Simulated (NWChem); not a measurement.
# Atomisation of imidazole (C3H4N2)

```
N
H 1 1.0129
C 1 1.3670 2 126.54
N 3 1.3129 1 111.64 2 180.00
C 4 1.3731 3 105.58 1 0.00
C 5 1.3777 4 110.56 3 0.00
H 6 1.0871 5 132.56 4 180.00
H 5 1.0896 4 121.76 3 180.00
H 3 1.0906 4 126.13 5 180.00
```
Charge 0, spin multiplicity 1.

Program: NWChem. Structure: optimised with B3LYP/def2-SVP, a minimum by its harmonic frequencies.

Basis set: def2-TZVP. The atomisation energy is electronic alone: no zero-point, thermal, spin-orbit or counterpoise terms. No value is extrapolated to the basis-set limit. Free atoms are single determinants with multiplicities C 3, N 4, H 2. Correlated methods freeze the same cores in atoms and molecule, 5 orbitals in all.

| method | atomisation energy (kcal/mol) | relative cost |
|---|---|---|
| LDA (SVWN5) | 1123.1 | under 3 |
| CAM-B3LYP | 954.4 | 30 |
| HF | 638.1 | 3 |
| TPSS | 957.3 | under 3 |
| B3LYP | 948.8 | under 3 |
| BP86 | 994.2 | under 3 |
| MP2 | 940.2 | 6 |
| PBE | 993.3 | 1 |
| PBE0 | 963.0 | under 3 |

The values span 485.0 kcal/mol, from HF (lowest) to LDA (SVWN5) (highest). The cost column gives rough processor time relative to PBE; each entry includes its own SCF. Costs are the molecule's.

B3LYP has NWChem's definition, with VWN1-RPA local correlation. GW and range-separated runs recompute their integrals, the others keep them in memory, which bears on the times. No SCF solution was tested for a lower state. Open-shell Hartree-Fock references start from PBE0 orbitals; any time given for them includes that run.
